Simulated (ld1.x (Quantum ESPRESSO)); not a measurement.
# Pseudopotential generation for Ru: PAW, LDA (PZ), part 2 of 2

Aim: build the potential from the settings below, then test how well it stands in for the atom: other configurations, scattering, ghost states and the plane-wave cutoff that it needs.

ld1.x (Quantum ESPRESSO) 7.5; LDA (PZ), scalar-relativistic. The steps go on from the part before.

### Step 3. Testing the new file in other configurations

File Ru.test.in:

```
 &input
   title='Ru', zed=44., rel=1, dft='PZ', iswitch=2,
   config='[Kr] 4d6 5s0 5p0'
 /
 &test
   file_pseudo='Ru.UPF', nconf=10,
   configts(1)='4s2 4p6 4d6 5s0 5p0',
   configts(2)='4s2 4p6 4d7 5s1 5p0',
   configts(3)='4s2 4p6 4d7 5s0 5p0',
   configts(4)='4s2 4p6 4d5 5s0 5p0',
   configts(5)='4s2 4p6 4d7 5s0 5p1',
   configts(6)='4s2 4p6 4d6 5s2 5p0',
   configts(7)='4s2 4p6 4d6 5s1 5p1',
   configts(8)='4s1 4p6 4d7 5s1 5p0',
   configts(9)='4s2 4p6 4d6 5s0 5p0', lsdts(9)=1,
   configts(10)='4s2 4p6 4d7 5s1 5p0', lsdts(10)=1
 /
```

Command:

```
$ ld1.x < Ru.test.in > Ru.test.out
```

Ru.test.out, the pseudopotential blocks, each with the warnings that came before it:

```text
     ---------------------- Testing the pseudopotential ----------------------

     Ru
     scalar relativistic calculation

     atomic number is 44.00   valence charge is 16.00
     dft =SLA  PZ   NOGX NOGC   lsd =0 sic =0 latt =0  beta=0.20 tr2=1.0E-14
     mesh =1233 r(mesh) = 101.06970 xmin = -7.00 dx = 0.01250

     n l     nl             e AE (Ry)        e PS (Ry)    De AE-PS (Ry)
     1 0     4S   1( 2.00)       -7.10020       -7.10020        0.00001
     2 1     4P   1( 6.00)       -4.89175       -4.89176        0.00001
     3 2     4D   1( 6.00)       -1.79164       -1.79164        0.00000
     2 0     5S   1( 0.00)       -1.42522       -1.42522        0.00000
     3 1     5P   1( 0.00)       -1.00002       -1.00002        0.00000

     eps = 4.1E-16  iter =  4

     Etot =   -9050.638922 Ry,   -4525.319461 Ha, -123140.215735 eV
     Etotps =  -420.020636 Ry,    -210.010318 Ha,   -5714.671876 eV

     Ekin =     261.397932 Ry,     130.698966 Ha,    3556.500042 eV
     Encl =    -564.482174 Ry,    -282.241087 Ha,   -7680.171235 eV
     Ehrt =     139.586645 Ry,      69.793322 Ha,    1899.173056 eV
     Ecxc =    -256.523038 Ry,    -128.261519 Ha,   -3490.173739 eV
     (Ecc =     -67.288943 Ry,     -33.644471 Ha,    -915.512704 eV)

     ---------------------- End of pseudopotential test ----------------------

     ---------------------- Testing the pseudopotential ----------------------

     Ru
     [...]
     n l     nl             e AE (Ry)        e PS (Ry)    De AE-PS (Ry)
     1 0     4S   1( 2.00)       -5.61832       -5.61614       -0.00218
     2 1     4P   1( 6.00)       -3.41980       -3.41764       -0.00215
     3 2     4D   1( 7.00)       -0.39706       -0.39577       -0.00129
     2 0     5S   1( 1.00)       -0.33208       -0.33101       -0.00108
     3 1     5P   1( 0.00)       -0.07614       -0.07637        0.00023

     eps = 4.0E-16  iter = 24

     Etot =   -9052.553611 Ry,   -4526.276805 Ha, -123166.266408 eV
     Etotps =  -421.934233 Ry,    -210.967117 Ha,   -5740.707693 eV
     dEtot_ae =      -1.914689 Ry
     dEtot_ps =      -1.913597 Ry,   Delta E=      -0.001092 Ry

     [...]
     ---------------------- End of pseudopotential test ----------------------

     ---------------------- Testing the pseudopotential ----------------------

     Ru
     [...]
     n l     nl             e AE (Ry)        e PS (Ry)    De AE-PS (Ry)
     1 0     4S   1( 2.00)       -6.16714       -6.16469       -0.00245
     2 1     4P   1( 6.00)       -3.97083       -3.96943       -0.00140
     3 2     4D   1( 7.00)       -0.94100       -0.94063       -0.00037
     2 0     5S   1( 0.00)       -0.79594       -0.79531       -0.00064
     3 1     5P   1( 0.00)       -0.46105       -0.46151        0.00046

     eps = 9.3E-15  iter = 17

     Etot =   -9051.994038 Ry,   -4525.997019 Ha, -123158.653034 eV
     Etotps =  -421.375492 Ry,    -210.687746 Ha,   -5733.105630 eV
     dEtot_ae =      -1.355116 Ry
     dEtot_ps =      -1.354856 Ry,   Delta E=      -0.000261 Ry

     [...]
     ---------------------- End of pseudopotential test ----------------------

     ---------------------- Testing the pseudopotential ----------------------

     Ru
     [...]
     n l     nl             e AE (Ry)        e PS (Ry)    De AE-PS (Ry)
     1 0     4S   1( 2.00)       -8.16765       -8.17307        0.00542  !
     2 1     4P   1( 6.00)       -5.94092       -5.94547        0.00455
     3 2     4D   1( 5.00)       -2.76098       -2.76377        0.00279
     2 0     5S   1( 0.00)       -2.13394       -2.13116       -0.00277
     3 1     5P   1( 0.00)       -1.62704       -1.62771        0.00067

     eps = 2.7E-15  iter =  9

     Etot =   -9048.371589 Ry,   -4524.185794 Ha, -123109.367097 eV
     Etotps =  -417.752014 Ry,    -208.876007 Ha,   -5683.805703 eV
     dEtot_ae =       2.267333 Ry
     dEtot_ps =       2.268622 Ry,   Delta E=      -0.001289 Ry

     [...]
     ---------------------- End of pseudopotential test ----------------------

     Warning: n=1, l=0 expected 0 nodes, found 1
     Warning: n=2, l=1 expected 0 nodes, found 1
     Warning: n=3, l=1 expected 1 nodes, found 2
     Warning: n=3, l=2 expected 0 nodes, found 1
     ---------------------- Testing the pseudopotential ----------------------

     Ru
     [...]
     n l     nl             e AE (Ry)        e PS (Ry)    De AE-PS (Ry)
     1 0     4S   1( 2.00)       -5.73488       -5.73311       -0.00177
     2 1     4P   1( 6.00)       -3.53720       -3.53617       -0.00102
     3 2     4D   1( 7.00)       -0.50934       -0.50904       -0.00030
     2 0     5S   1( 0.00)       -0.41158       -0.41056       -0.00102
     3 1     5P   1( 1.00)       -0.13867       -0.13886        0.00020

     eps = 8.0E-15  iter = 33

     Etot =   -9052.290142 Ry,   -4526.145071 Ha, -123162.681739 eV
     Etotps =  -421.671977 Ry,    -210.835989 Ha,   -5737.139519 eV
     dEtot_ae =      -1.651221 Ry
     dEtot_ps =      -1.651341 Ry,   Delta E=       0.000120 Ry

     [...]
     ---------------------- End of pseudopotential test ----------------------

     ---------------------- Testing the pseudopotential ----------------------

     Ru
     [...]
     n l     nl             e AE (Ry)        e PS (Ry)    De AE-PS (Ry)
     1 0     4S   1( 2.00)       -5.85811       -5.85829        0.00018
     2 1     4P   1( 6.00)       -3.64912       -3.64852       -0.00060
     3 2     4D   1( 6.00)       -0.57493       -0.57387       -0.00106
     2 0     5S   1( 2.00)       -0.39908       -0.39847       -0.00061
     3 1     5P   1( 0.00)       -0.10983       -0.10964       -0.00019

     eps = 4.7E-17  iter = 18

     Etot =   -9052.434981 Ry,   -4526.217490 Ha, -123164.652363 eV
     Etotps =  -421.816400 Ry,    -210.908200 Ha,   -5739.104488 eV
     dEtot_ae =      -1.796059 Ry
     dEtot_ps =      -1.795764 Ry,   Delta E=      -0.000295 Ry

     [...]
     ---------------------- End of pseudopotential test ----------------------

     ---------------------- Testing the pseudopotential ----------------------

     Ru
     [...]
     n l     nl             e AE (Ry)        e PS (Ry)    De AE-PS (Ry)
     1 0     4S   1( 2.00)       -5.97164       -5.97249        0.00085
     2 1     4P   1( 6.00)       -3.76277       -3.76306        0.00030
     3 2     4D   1( 6.00)       -0.68249       -0.68232       -0.00017
     2 0     5S   1( 1.00)       -0.47211       -0.47179       -0.00032
     3 1     5P   1( 1.00)       -0.16600       -0.16597       -0.00003

     eps = 5.4E-15  iter = 18

     Etot =   -9052.137728 Ry,   -4526.068864 Ha, -123160.608041 eV
     Etotps =  -421.519482 Ry,    -210.759741 Ha,   -5735.064724 eV
     dEtot_ae =      -1.498807 Ry
     dEtot_ps =      -1.498847 Ry,   Delta E=       0.000040 Ry

     [...]
     ---------------------- End of pseudopotential test ----------------------

     ---------------------- Testing the pseudopotential ----------------------

     Ru
     [...]
     n l     nl             e AE (Ry)        e PS (Ry)    De AE-PS (Ry)
     1 0     4S   1( 1.00)       -6.58843       -6.59150        0.00306
     2 1     4P   1( 6.00)       -4.36147       -4.36437        0.00290
     3 2     4D   1( 7.00)       -1.22687       -1.22804        0.00118
     2 0     5S   1( 1.00)       -0.90266       -0.90220       -0.00045
     3 1     5P   1( 0.00)       -0.53608       -0.53583       -0.00025

     eps = 7.5E-15  iter = 19

     Etot =   -9046.469644 Ry,   -4523.234822 Ha, -123083.489820 eV
     Etotps =  -415.847708 Ry,    -207.923854 Ha,   -5657.896306 eV
     dEtot_ae =       4.169278 Ry
     dEtot_ps =       4.172927 Ry,   Delta E=      -0.003650 Ry

     [...]
     ---------------------- End of pseudopotential test ----------------------

     ---------------------- Testing the pseudopotential ----------------------

     Ru
     [...]
     n l     nl             e AE (Ry)        e PS (Ry)    De AE-PS (Ry)
     1 0     4S   1( 1.00)       -7.16984       -7.16972       -0.00013
     2 1     4P   1( 3.00)       -4.96527       -4.96522       -0.00006
     3 2     4D   1( 5.00)       -1.86429       -1.86410       -0.00018
     2 0     5S   1( 0.00)       -1.46316       -1.46322        0.00006
     3 1     5P   1( 0.00)       -1.02543       -1.02548        0.00006
     1 0     4S   2( 1.00)       -6.98717       -6.98712       -0.00004
     2 1     4P   2( 3.00)       -4.77473       -4.77516        0.00042
     3 2     4D   2( 1.00)       -1.67867       -1.67920        0.00053
     2 0     5S   2( 0.00)       -1.36308       -1.36276       -0.00032
     3 1     5P   2( 0.00)       -0.95685       -0.95687        0.00002

     eps = 2.5E-15  iter = 11

     Etot =   -9050.822470 Ry,   -4525.411235 Ha, -123142.713036 eV
     Etotps =  -420.203538 Ry,    -210.101769 Ha,   -5717.160383 eV
     dEtot_ae =      -0.183548 Ry
     dEtot_ps =      -0.182902 Ry,   Delta E=      -0.000646 Ry

     [...]
     ---------------------- End of pseudopotential test ----------------------

     ---------------------- Testing the pseudopotential ----------------------

     Ru
     [...]
     n l     nl             e AE (Ry)        e PS (Ry)    De AE-PS (Ry)
     1 0     4S   1( 1.00)       -5.66095       -5.65901       -0.00194
     2 1     4P   1( 3.00)       -3.46563       -3.46373       -0.00191
     3 2     4D   1( 5.00)       -0.44513       -0.44378       -0.00136
     2 0     5S   1( 1.00)       -0.36361       -0.36265       -0.00096
     3 1     5P   1( 0.00)       -0.09266       -0.09283        0.00017
     1 0     4S   2( 1.00)       -5.53693       -5.53435       -0.00259
     2 1     4P   2( 3.00)       -3.33495       -3.33260       -0.00235
     3 2     4D   2( 2.00)       -0.31149       -0.31031       -0.00118
     2 0     5S   2( 0.00)       -0.27382       -0.27263       -0.00119
     3 1     5P   2( 0.00)       -0.04390       -0.04416        0.00026

     eps = 5.2E-15  iter = 26

     Etot =   -9052.674808 Ry,   -4526.337404 Ha, -123167.915377 eV
     Etotps =  -422.055401 Ry,    -211.027700 Ha,   -5742.356261 eV
     dEtot_ae =      -2.035886 Ry
     dEtot_ps =      -2.034765 Ry,   Delta E=      -0.001121 Ry

     [...]
     ---------------------- End of pseudopotential test ----------------------
```

Excitation and ionisation energies from 4s2 4p6 4d6 5s0 5p0, with the error of the potential. Spin-polarised rows fill open shells by Hund's rule and count from the unpolarised reference. A star marks tests that logged a warning.

| valence configuration | charge | ΔE all-electron (eV) | error AE − PS (meV) |
| --- | --- | --- | --- |
| 4s2 4p6 4d7 5s1 5p0 | 0 | -26.051 | -15 |
| 4s2 4p6 4d7 5s0 5p0 | +1 | -18.437 | -3.6 |
| 4s2 4p6 4d5 5s0 5p0 | +3 | 30.849 | -18 |
| 4s2 4p6 4d7 5s0 5p1 * | 0 | -22.466 | +1.6 |
| 4s2 4p6 4d6 5s2 5p0 | 0 | -24.437 | -4.0 |
| 4s2 4p6 4d6 5s1 5p1 | 0 | -20.392 | +0.5 |
| 4s1 4p6 4d7 5s1 5p0 | +1 | 56.726 | -50 |
| 4s2 4p6 4d6 5s0 5p0 (spin-polarised) | +2 | -2.497 | -8.8 |
| 4s2 4p6 4d7 5s1 5p0 (spin-polarised) | 0 | -27.700 | -15 |

### Step 4. Does it scatter like the atom?

Taken from the files of the generation run. The phase is arctan(r·u′/u) with u = r·R, unwrapped, with energies in Ry. A pole is an energy at which the radial function vanishes at the test radius. The pseudo phase is shifted by a multiple of π to meet the all-electron one at the reference energy. Levels narrower than the energy grid can be missing from the poles. Left out: s, where the overlap operator is not positive , so their phases aren't trusted. The last column is the largest difference on the grid between −1 and +1 Ry.

| channel | radius (bohr) | reference (Ry) | poles AE | poles PS | window around the reference with phases within 0.05 rad (Ry) | largest difference near zero (rad) |
| --- | --- | --- | --- | --- | --- | --- |
| p | 2.45 | -1.00 | -4.80, 2.99 | -4.80, 2.17 | below 1.8 | 0.030 |
| d | 2.45 | -1.79 | -1.36 | -1.36 | the whole range | 0.000 |

Phases (rad) along the scan:

```csv
E (Ry),p AE,p PS,d AE,d PS
-9.00,1.415,1.414,1.424,1.424
-8.52,1.408,1.408,1.419,1.419
-8.04,1.401,1.400,1.413,1.413
-7.56,1.393,1.392,1.407,1.407
-7.08,1.383,1.382,1.400,1.400
-6.60,1.370,1.369,1.392,1.392
-6.12,1.351,1.350,1.383,1.383
-5.64,1.318,1.316,1.372,1.372
-5.16,1.166,1.163,1.359,1.359
-4.68,-1.667,-1.667,1.343,1.343
-4.20,-1.764,-1.765,1.321,1.321
-3.72,-1.805,-1.807,1.290,1.290
-3.24,-1.843,-1.845,1.242,1.242
-2.76,-1.889,-1.890,1.146,1.146
-2.28,-1.951,-1.952,0.807,0.807
-1.80,-2.048,-2.049,-1.097,-1.097
-1.32,-2.223,-2.224,-1.588,-1.588
-0.84,-2.605,-2.606,-1.723,-1.723
-0.36,-3.386,-3.398,-1.814,-1.814
0.12,-4.052,-4.077,-1.913,-1.913
0.60,-4.350,-4.378,-2.062,-2.062
1.08,-4.495,-4.529,-2.357,-2.357
1.56,-4.580,-4.622,-3.052,-3.052
2.04,-4.637,-4.695,-3.889,-3.890
2.52,-4.679,-4.766,-4.275,-4.276
3.00,-4.713,-4.864,-4.447,-4.448
3.48,-4.743,-5.107,-4.542,-4.542
3.96,-4.770,-6.666,-4.603,-4.603
4.44,-4.798,-7.540,-4.646,-4.647
4.92,-4.829,-7.697,-4.681,-4.681
```

### Step 5. Plane-wave convergence, by spherical Bessel functions

This step uses the generator's waves and projectors in a separate script. Basis: spherical Bessel functions vanishing at 20 bohr, q² up to the cutoff; potential fixed at the reference.

No cutoffs are read. The overlap operator is not positive in s (lowest eigenvalue -0.061), so the test is not defined there. The ghost test is not conclusive.

### Step 6. What came out

The summary covers parts 1 to 2.

```
                                                quantity                             value
                                                 cutoffs                    not determined
                                            bound ghosts                    not determined
         largest test error (AE − PS), unpolarised tests  -50 meV, for 4s1 4p6 4d7 5s1 5p0
largest phase difference near zero energy, channels read                         0.030 rad
         lowest eigenvalue of the overlap (Bessel basis)                        -0.061 (s)
               density cutoff estimated by the generator                            471 Ry
```

The overlap operator is not positive definite in s, so a plane-wave run would break down once the basis is large enough. The worst unpolarised test, 4s1 4p6 4d7 5s1 5p0, is off by 50 meV on 56.7 eV; by total energies transferability rates as fair. That test lies far up in energy; among those under 40 eV, nearer to bonding, the largest error is 18 meV. No cutoffs are read. Ghosts could not be judged. Of the channels read, p scatters worst near zero energy, by up to 0.03 rad. These are tests on the free atom; a crystal test is still owed.

Run time: the calculation behind this took 4.5 s of wall time on one thread (processor not recorded).
